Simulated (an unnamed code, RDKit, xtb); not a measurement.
# C5H6Cl2O: ranking a sample of isomers

A sample of isomers of C5H6Cl2O is drawn. Aim: find which of them has the lowest free energy at 298.15 K, then its properties. The sample is small against all isomers, and the most stable one of this formula need not be in it.

Plan: many cheap relaxations first (GFN2-xTB), then density-functional screening, relaxation at PBE-D3(BJ)/def2-SVP, vibrations (at GFN2-xTB) and a final energy. The numbers are computed, not measured.

## 1. Possible bonding patterns

Isomers were taken from a list of plausible structures; this is a sample, not all of them. That gives 3 candidates.

```
label                SMILES     spin
 c257     OC1=C(C(Cl)Cl)CC1  singlet
 c715  OC1=CC[C@@H]1C(Cl)Cl  singlet
 c801  O=C1CC[C@@H]1C(Cl)Cl  singlet
```

Candidates are built by distance geometry, with a force field where one applies, in up to four conformers (letters a to d).

## 2. First filter: tight binding

All 7 starts are relaxed the same way. One of them, c257b (taken from a list of tautomers, embedded by distance geometry and MMFF94), in full:

start.xyz reads:

```xyz
14
c257b
C     -1.009501    -0.670405     0.342221
C     -0.640654     0.576127    -0.064898
C      0.213239     1.152600    -1.252786
C     -1.475211     1.315172     0.996917
C     -1.850392    -0.092233     1.497281
Cl     1.751228     1.715525    -0.519598
Cl     0.546583    -0.074779    -2.455267
O     -0.719516    -1.853101     0.047171
H     -0.161906    -1.828026    -0.727912
H     -0.251471     1.987216    -1.705495
H     -2.348077     1.845666     0.659198
H     -0.925945     1.909113     1.728534
H     -2.935289    -0.344330     1.476448
H     -1.482484    -0.297237     2.551204
```

Started as:

```
$ xtb start.xyz --gfn 2 --opt
```

Standard output, shortened:

```text
* xtb version 6.7.1
[...]
          :  # basis functions                  50          :
[...]
          :  # electrons                        46          :
[...]
          :  Hamiltonian                  GFN2-xTB          :
[...]
          :  net charge                          0          :
          :  unpaired electrons                  0          :
[...]
   *** convergence criteria satisfied after 16 iterations ***
[...]
   *** GEOMETRY OPTIMIZATION CONVERGED AFTER 7 ITERATIONS ***
[...]
   *** convergence criteria satisfied after 3 iterations ***
[...]
         ::                     SUMMARY                     ::
         :::::::::::::::::::::::::::::::::::::::::::::::::::::
         :: total energy             -26.894216707391 Eh    ::
         :: gradient norm              0.000756936501 Eh/a0 ::
         :: HOMO-LUMO gap              4.333590176395 eV    ::
         ::.................................................::
         :: SCC energy               -27.123961685119 Eh    ::
         :: -> isotropic ES            0.027922225997 Eh    ::
         :: -> anisotropic ES         -0.000319868320 Eh    ::
         :: -> anisotropic XC          0.004960849967 Eh    ::
         :: -> dispersion             -0.011637410126 Eh    ::
         :: repulsion energy           0.229744977728 Eh    ::
         :: add. restraining           0.000000000000 Eh    ::
         :: total charge              -0.000000000000 e     ::
         :::::::::::::::::::::::::::::::::::::::::::::::::::::
[...]
        23        2.0000           -0.3892430             -10.5918 (HOMO)
        24                         -0.2299865              -6.2583 (LUMO)
[...]
     #   Z          covCN         q      C6AA      α(0)
     1   6 C        3.140     0.152    24.483     8.097
     2   6 C        3.313    -0.077    27.759     8.404
     3   6 C        3.675     0.144    18.464     6.157
     4   6 C        4.125    -0.065    21.656     6.609
     5   6 C        4.102    -0.074    21.833     6.637
     6  17 Cl       1.051    -0.186   105.003    15.677
     7  17 Cl       1.067    -0.172   104.567    15.645
     8   8 O        1.659    -0.360    20.085     6.050
     9   1 H        0.805     0.324     0.652     1.268
    10   1 H        0.925     0.081     1.973     2.197
    11   1 H        0.925     0.049     2.332     2.388
    12   1 H        0.925     0.054     2.267     2.354
    13   1 H        0.925     0.063     2.160     2.299
    14   1 H        0.925     0.065     2.137     2.286
[...]
     #   Z sym  total        # sym  WBO       # sym  WBO       # sym  WBO
 ---------------------------------------------------------------------------
     1   6 C    3.941 --     2 C    1.684     8 O    1.129     5 C    1.006
     2   6 C    3.940 --     1 C    1.684     3 C    1.050     4 C    0.993
                             8 O    0.135
     3   6 C    3.909 --     2 C    1.050    10 H    0.964     7 Cl   0.946
                             6 Cl   0.909
     4   6 C    3.988 --     2 C    0.993     5 C    0.991    11 H    0.972
                            12 H    0.972
     5   6 C    3.987 --     1 C    1.006     4 C    0.991    13 H    0.966
                            14 H    0.965
     6  17 Cl   1.025 --     3 C    0.909
     7  17 Cl   1.050 --     3 C    0.946
     8   8 O    2.188 --     1 C    1.129     9 H    0.862     2 C    0.135
     9   1 H    0.895 --     8 O    0.862
[...]
molecular dipole:
                 x           y           z       tot (Debye)
 q only:       -0.961       0.041       0.402
   full:       -0.641       0.334       0.157       1.881
molecular quadrupole (traceless):
[...]
          | TOTAL ENERGY              -26.894216707391 Eh   |
          | GRADIENT NORM               0.000756936501 Eh/α |
          | HOMO-LUMO GAP               4.333590176395 eV   |
           -------------------------------------------------
[...]
```

## 3. The minima found

7 of the 7 relaxations converged. 7 distinct structures remain:

```csv
label,start,SMILES after,spin,energy (kcal/mol)
c801a,drawn,O=C1CC[C@@H]1C(Cl)Cl,singlet,0.0
c801b,drawn,O=C1CC[C@@H]1C(Cl)Cl,singlet,0.4
c257b,drawn,OC1=C(C(Cl)Cl)CC1,singlet,7.6
c257a,drawn,OC1=C(C(Cl)Cl)CC1,singlet,9.5
c715a,drawn,OC1=CC[C@@H]1C(Cl)Cl,singlet,12.4
c715b,drawn,OC1=CC[C@@H]1C(Cl)Cl,singlet,14.2
c715c,drawn,OC1=CC[C@@H]1C(Cl)Cl,singlet,15.1
```

## 4. Screening with a density functional

A choice of the minima (the low ones first, few conformers of a pattern, up to a cap) and the lowest that fell apart get a single point at r2SCAN-D4/def2-SVP on the tight-binding geometry, and one at HF/STO-3G for comparison. Some singlets are also tried as triplets at the same geometry (label ending in t). The first, c801a:

input.yaml reads:

```yaml
crystal:
  periodic: [false, false, false]
  atoms:
    - symbol: C
      position_ang: [0.062602, 0.877385, -1.765547]
    - symbol: C
      position_ang: [0.925403, -0.271335, -1.298986]
    - symbol: C
      position_ang: [2.054680, 0.730652, -0.999600]
    - symbol: C
      position_ang: [1.223433, 1.869240, -1.632178]
    - symbol: C
      position_ang: [0.964669, 3.086609, -0.773849]
    - symbol: Cl
      position_ang: [-0.118151, 4.221579, -1.609011]
    - symbol: Cl
      position_ang: [2.507767, 3.900975, -0.393880]
    - symbol: O
      position_ang: [-1.082459, 0.993741, -2.071980]
    - symbol: H
      position_ang: [1.144114, -0.981862, -2.094267]
    - symbol: H
      position_ang: [0.522519, -0.821827, -0.450741]
    - symbol: H
      position_ang: [2.234320, 0.879121, 0.062068]
    - symbol: H
      position_ang: [3.000920, 0.531616, -1.494097]
    - symbol: H
      position_ang: [1.595353, 2.185438, -2.609154]
    - symbol: H
      position_ang: [0.499163, 2.829892, 0.180295]
basis:
  gaussian: {orbitals: def2-SVP}
hamiltonian: {xc: r2scan, dispersion: d4}
scf: {lower_state_search: off}
output: {orbitals: {seedname: orbitals}}
```

Started as:

```
$ dft run input.yaml --threads 2 --pin off --max-ram 5220MiB --events-out events.jsonl --progress --plain --runs-dir runs
```

Standard output, shortened:

```text
Warning: RAYON_NUM_THREADS=2 ignored (pool sized by the plan → 2); use --threads N
Functional definition: r2SCAN
  name "r2SCAN"
[...]
1671 factors; their error is unknown
[...]
mean field -32355.29113755 eV, -1189.0350181011 hartree, gradient 3.4e-6 eV, S^2 0.000000; 0 other end points of the search recorded, 0 dependent functions left out
reference -32355.29114616 eV, -1189.0350184173 hartree; 39, 39 occupied and 111, 111 virtual orbitals, 1671 factors
Total energy: -32355.40146400 eV, -1189.0390725233 hartree
Checks for a lower state left out: stability, starts, cluster_reference, orbital_swaps, neighbouring_geometries, increment
```

Run time: 2.8 s. Hardware: 2 threads of Intel Xeon at 2.70GHz, shared host; peak memory 0.22 GiB.

Relative energies in kcal/mol, each column from its lowest structure that stays in one piece:

| label | SMILES | spin | GFN2-xTB | HF/STO-3G | r2SCAN-D4/def2-SVP |
| --- | --- | --- | --- | --- | --- |
| c801b | O=C1CC[C@@H]1C(Cl)Cl | singlet | 0.4 | 0.9 | 0.0 |
| c801a | O=C1CC[C@@H]1C(Cl)Cl | singlet | 0.0 | 0.0 | 0.2 |
| c257b | OC1=C(C(Cl)Cl)CC1 | singlet | 7.6 | 19.3 | 9.7 |
| c715a | OC1=CC[C@@H]1C(Cl)Cl | singlet | 12.4 | 25.1 | 12.3 |
| c257a | OC1=C(C(Cl)Cl)CC1 | singlet | 9.5 | 20.4 | 12.7 |
| c715b | OC1=CC[C@@H]1C(Cl)Cl | singlet | 14.2 | 26.5 | 14.9 |
| c801bt | O=C1CC[C@@H]1C(Cl)Cl | triplet | – | – | 79.6 |
| c257bt | OC1=C(C(Cl)Cl)CC1 | triplet | – | – | 98.2 |

## 5. Third filter: density-functional geometries

3 candidates are relaxed at PBE-D3(BJ)/def2-SVP (chosen among the lowest in one piece, one conformer a pattern). The first, c801b:

input.yaml reads:

```yaml
crystal:
  periodic: [false, false, false]
  atoms:
    - {symbol: C, position_ang: [0.918186, 0.232562, 0.296220]}
    - {symbol: C, position_ang: [1.928076, 1.353495, 0.345663]}
    - {symbol: C, position_ang: [0.866531, 2.255029, 1.001934]}
    - {symbol: C, position_ang: [-0.140665, 1.082764, 1.011220]}
    - {symbol: C, position_ang: [-0.554596, 0.578725, 2.379908]}
    - {symbol: Cl, position_ang: [-1.591698, -0.859183, 2.225827]}
    - {symbol: Cl, position_ang: [0.879303, 0.161854, 3.352732]}
    - {symbol: O, position_ang: [0.913668, -0.874448, -0.142230]}
    - {symbol: H, position_ang: [2.299842, 1.666866, -0.627546]}
    - {symbol: H, position_ang: [2.779702, 1.118838, 0.981416]}
    - {symbol: H, position_ang: [0.549583, 3.091623, 0.385424]}
    - {symbol: H, position_ang: [1.132874, 2.617178, 1.991075]}
    - {symbol: H, position_ang: [-1.040946, 1.239689, 0.413709]}
    - {symbol: H, position_ang: [-1.112853, 1.330460, 2.942645]}
basis:
  gaussian: {orbitals: def2-SVP}
hamiltonian: {xc: {name: PBE}, dispersion: d3bj}
scf: {lower_state_search: off}
relax: {f_tol: 0.006}
```

Started as:

```
$ dft run input.yaml --threads 2 --pin off --max-ram 5220MiB --events-out events.jsonl --progress --plain --runs-dir runs
```

Standard output, shortened:

```text
Warning: RAYON_NUM_THREADS=2 ignored (pool sized by the plan → 2); use --threads N
[...]
Functional definition: PBE
  name "PBE"
[...]
1671 factors; their error is unknown
[...]
mean field -32341.81787545 eV, -1188.5398848514 hartree, gradient 5.1e-6 eV, S^2 0.000000; 0 other end points of the search recorded, 0 dependent functions left out
[...]
reference -32341.81790928 eV, -1188.5398860947 hartree; 39, 39 occupied and 111, 111 virtual orbitals, 1671 factors
relax step   1: F+E_penalty+E_count = -32342.26171832 eV  Δ(F+E_penalty+E_count) = +0.000e0 eV  max|allowed force component| = 1.251e0 eV/Å  Δτ_max = 0.0000 Å  (21 SCF iters, accepted)
[...]
relax step   6: F+E_penalty+E_count = -32342.35945051 eV  Δ(F+E_penalty+E_count) = -3.731e-5 eV  max|allowed force component| = 1.793e-2 eV/Å  Δτ_max = 0.0017 Å  (24 SCF iters, accepted)
[...]
Atom 5 at    -1.620287    -0.881630     2.222960 Å, force    -0.001366    -0.001004    -0.000554 eV/Å
Atom 6 at     0.853562     0.203976     3.449267 Å, force    -0.000445     0.000648    -0.000945 eV/Å
Atom 7 at     0.915659    -0.888077    -0.192808 Å, force    -0.000734    -0.001452    -0.001423 eV/Å
Atom 8 at     2.323773     1.681507    -0.679081 Å, force     0.001950     0.000354     0.000528 eV/Å
Atom 9 at     2.822009     1.109923     0.952203 Å, force    -0.000030    -0.000697     0.001533 eV/Å
Atom 10 at     0.533971     3.111619     0.392903 Å, force    -0.000407     0.000077    -0.000516 eV/Å
Atom 11 at     1.172214     2.626648     2.006840 Å, force     0.000081     0.000938     0.000143 eV/Å
Atom 12 at    -1.050234     1.229794     0.424853 Å, force    -0.001103     0.000055     0.000137 eV/Å
Atom 13 at    -1.166936     1.319796     2.950683 Å, force    -0.000394     0.001390    -0.001330 eV/Å
Dipole moment:    -0.024106     0.744915    -0.000209 e Å
Checks for a lower state left out: stability, starts, cluster_reference, orbital_swaps, neighbouring_geometries, increment
```

Run time: 17 s. Hardware: 2 threads of Intel Xeon at 2.70GHz, shared host; peak memory 0.22 GiB.

Energy change by step (eV): 0.0000, -0.0865, -0.0965, -0.0974, -0.0977, -0.0977, -0.0977.

After the run. Bond lengths: C1–C2 1.533 Å, C2–C3 1.556 Å, C1–C4 1.562 Å, C3–C4 1.561 Å, C4–C5 1.517 Å, C5–Cl6 1.792 Å, C5–Cl7 1.814 Å, C1–O8 1.203 Å, C2–H9 1.109 Å, C2–H10 1.110 Å, C3–H11 1.106 Å, C3–H12 1.106 Å, C4–H13 1.111 Å, C5–H14 1.106 Å. Some angles: C1–C2–C3 89.0°, C2–C1–C4 91.9°, C2–C1–O8 134.7°, C4–C1–O8 133.4°, C2–C3–C4 91.1°, C1–C4–C3 87.8°, C1–C4–C5 116.8°, C3–C4–C5 117.5°, C4–C5–Cl6 110.7°, C4–C5–Cl7 110.9°.

## 6. After refinement

| label | spin | r2SCAN-D4/def2-SVP (kcal/mol) | PBE-D3(BJ)/def2-SVP, relaxed (kcal/mol) | time |
| --- | --- | --- | --- | --- |
| c801b | singlet | 0.0 | 0.0 | 17 s |
| c257b | singlet | 9.7 | 8.4 | 20 s |
| c715a | singlet | 12.3 | 11.4 | 20 s |

c801b: Bond lengths: C1–C2 1.533 Å, C2–C3 1.556 Å, C1–C4 1.562 Å, C3–C4 1.561 Å, C4–C5 1.517 Å, C5–Cl6 1.792 Å, C5–Cl7 1.814 Å, C1–O8 1.203 Å, C2–H9 1.109 Å, C2–H10 1.110 Å, C3–H11 1.106 Å, C3–H12 1.106 Å, C4–H13 1.111 Å, C5–H14 1.106 Å. Some angles: C1–C2–C3 89.0°, C2–C1–C4 91.9°, C2–C1–O8 134.7°, C4–C1–O8 133.4°, C2–C3–C4 91.1°, C1–C4–C3 87.8°, C1–C4–C5 116.8°, C3–C4–C5 117.5°, C4–C5–Cl6 110.7°, C4–C5–Cl7 110.9°.

c257b: Bond lengths: C1–C2 1.368 Å, C2–C3 1.468 Å, C2–C4 1.522 Å, C1–C5 1.505 Å, C4–C5 1.574 Å, C3–Cl6 1.832 Å, C3–Cl7 1.826 Å, C1–O8 1.335 Å, O8–H9 0.986 Å, C3–H10 1.106 Å, C4–H11 1.111 Å, C4–H12 1.110 Å, C5–H13 1.110 Å, C5–H14 1.110 Å. Some angles: C1–C2–C3 135.1°, C1–C2–C4 92.7°, C3–C2–C4 132.2°, C2–C1–C5 95.1°, C2–C1–O8 136.5°, C5–C1–O8 128.4°, C2–C3–Cl6 111.8°, C2–C3–Cl7 110.3°, Cl6–C3–Cl7 110.0°, C2–C4–C5 86.6°.

c715a: Bond lengths: C1–C2 1.358 Å, C2–C3 1.522 Å, C1–C4 1.522 Å, C3–C4 1.570 Å, C4–C5 1.511 Å, C5–Cl6 1.790 Å, C5–Cl7 1.829 Å, C1–O8 1.342 Å, O8–H9 0.982 Å, C2–H10 1.098 Å, C3–H11 1.111 Å, C3–H12 1.112 Å, C4–H13 1.112 Å, C5–H14 1.106 Å. Some angles: C1–C2–C3 93.0°, C2–C1–C4 94.9°, C2–C1–O8 135.0°, C4–C1–O8 130.0°, C2–C3–C4 86.8°, C1–C4–C3 85.2°, C1–C4–C5 115.6°, C3–C4–C5 116.6°, C4–C5–Cl6 112.1°, C4–C5–Cl7 108.9°.

## 7. Are they minima? Harmonic frequencies

The lowest few go on as finalists. In this search the thermal terms come from GFN2-xTB at its own nearest minimum. The first, c801b:

start.xyz reads:

```xyz
14
c801b
C      0.928015     0.219755     0.277124
C      1.948769     1.362808     0.315207
C      0.880305     2.258802     1.005844
C     -0.135788     1.074472     1.036323
C     -0.578023     0.566059     2.395681
Cl    -1.620287    -0.881630     2.222960
Cl     0.853562     0.203976     3.449267
O      0.915659    -0.888077    -0.192808
H      2.323773     1.681507    -0.679081
H      2.822009     1.109923     0.952203
H      0.533971     3.111619     0.392903
H      1.172214     2.626648     2.006840
H     -1.050234     1.229794     0.424853
H     -1.166936     1.319796     2.950683
```

Started as:

```
$ xtb start.xyz --gfn 2 --ohess tight
```

Standard output, shortened:

```text
* xtb version 6.7.1
[...]
          :  # basis functions                  50          :
[...]
          :  # electrons                        46          :
[...]
          :  Hamiltonian                  GFN2-xTB          :
[...]
          :  net charge                          0          :
          :  unpaired electrons                  0          :
[...]
   *** convergence criteria satisfied after 15 iterations ***
[...]
   *** GEOMETRY OPTIMIZATION CONVERGED AFTER 10 ITERATIONS ***
[...]
   *** convergence criteria satisfied after 3 iterations ***
[...]
         ::                     SUMMARY                     ::
         :::::::::::::::::::::::::::::::::::::::::::::::::::::
         :: total energy             -26.905736580034 Eh    ::
         :: gradient norm              0.000345468170 Eh/a0 ::
         :: HOMO-LUMO gap              3.792147950490 eV    ::
         ::.................................................::
         :: SCC energy               -27.125179636521 Eh    ::
         :: -> isotropic ES            0.032961166277 Eh    ::
         :: -> anisotropic ES         -0.001050585050 Eh    ::
         :: -> anisotropic XC          0.007284754408 Eh    ::
         :: -> dispersion             -0.012259018657 Eh    ::
         :: repulsion energy           0.219443056488 Eh    ::
         :: add. restraining           0.000000000000 Eh    ::
         :: total charge               0.000000000000 e     ::
         :::::::::::::::::::::::::::::::::::::::::::::::::::::
[...]
        23        2.0000           -0.4094911             -11.1428 (HOMO)
        24                         -0.2701329              -7.3507 (LUMO)
[...]
molecular dipole:
                 x           y           z       tot (Debye)
 q only:        0.110       1.756      -0.211
   full:        0.016       1.653      -0.092       4.207
molecular quadrupole (traceless):
[...]
          | TOTAL ENERGY              -26.905736580452 Eh   |
          | TOTAL ENTHALPY            -26.797820444830 Eh   |
          | TOTAL FREE ENERGY         -26.841478117336 Eh   |
          | GRADIENT NORM               0.000348630601 Eh/α |
[...]
```

Hardware: 2 threads of Intel Xeon at 2.70GHz, shared host.

## 8. Zero-point energy and free-energy terms

As xtb prints them, at 298.15 K, with its own treatment of low modes:

| label | SMILES | spin | lowest mode (cm⁻¹) | zero-point (kcal/mol) | G − E (kcal/mol) |
| --- | --- | --- | --- | --- | --- |
| c801b | O=C1CC[C@@H]1C(Cl)Cl | singlet | 43 | 61.9 | 40.3 |
| c257b | OC1=C(C(Cl)Cl)CC1 | singlet | 31 | 61.7 | 40.3 |
| c715a | OC1=CC[C@@H]1C(Cl)Cl | singlet | 59 | 61.6 | 40.2 |

## 9. The final energy

Single points at CCSD(T)/def2-SVP + MP2/def2-TZVPP - MP2/def2-SVP on the refined geometries decide the order.

c801b, CCSD(T)/def2-SVP:

input.yaml reads:

```yaml
crystal:
  periodic: [false, false, false]
  atoms:
    - {symbol: C, position_ang: [0.928015, 0.219755, 0.277124]}
    - {symbol: C, position_ang: [1.948769, 1.362808, 0.315207]}
    - {symbol: C, position_ang: [0.880305, 2.258802, 1.005844]}
    - {symbol: C, position_ang: [-0.135788, 1.074472, 1.036323]}
    - {symbol: C, position_ang: [-0.578023, 0.566059, 2.395681]}
    - {symbol: Cl, position_ang: [-1.620287, -0.881630, 2.222960]}
    - {symbol: Cl, position_ang: [0.853562, 0.203976, 3.449267]}
    - {symbol: O, position_ang: [0.915659, -0.888077, -0.192808]}
    - {symbol: H, position_ang: [2.323773, 1.681507, -0.679081]}
    - {symbol: H, position_ang: [2.822009, 1.109923, 0.952203]}
    - {symbol: H, position_ang: [0.533971, 3.111619, 0.392903]}
    - {symbol: H, position_ang: [1.172214, 2.626648, 2.006840]}
    - {symbol: H, position_ang: [-1.050234, 1.229794, 0.424853]}
    - {symbol: H, position_ang: [-1.166936, 1.319796, 2.950683]}
basis:
  gaussian:
    orbitals: def2-SVP
correlation:
  method: ccsd_t
  frozen_orbitals: {H: 0, O: 1, Cl: 5, C: 1}
```

Started as:

```
$ dft run input.yaml --threads 2 --pin off --max-ram 5220MiB --events-out events.jsonl --progress --plain --runs-dir runs
```

Standard output, shortened:

```text
Warning: RAYON_NUM_THREADS=2 ignored (pool sized by the plan → 2); use --threads N
Functional definition: HF
  name "HF"
[...]
1495 factors; integrals over basis functions are off by at most 1.2e-3 eV
[...]
mean field -32277.02859273 eV, -1186.1589226271 hartree, gradient 2.3e-6 eV, S^2 0.000000; 0 other end points of the search recorded, 0 dependent functions left out
16 core orbitals not correlated: weight in the atoms' cores, before any rotation towards them, 1.000 or more for the frozen orbitals, at most 0.000 for the correlated occupied ones
reference -32277.02859273 eV, -1186.1589226271 hartree; 23, 23 occupied and 111, 111 virtual orbitals, 1495 factors
second order -30.73583035 eV of doubles, -0.00000000 eV of singles
cycle   1  -31.45581996 eV  change   -7.2e-1 eV  update   1.3e-1
[...]
cycle   9  -32.46626131 eV  change   -4.0e-5 eV  update   4.9e-5
perturbative correction -1.09784798 eV, -0.0403451690 hartree
Total energy: -32310.59270202 eV, -1187.3923808928 hartree
```

Run time: 55 s. Hardware: 2 threads of Intel Xeon at 2.70GHz, shared host; peak memory 1.4 GiB.

[end of part 1 of 2]
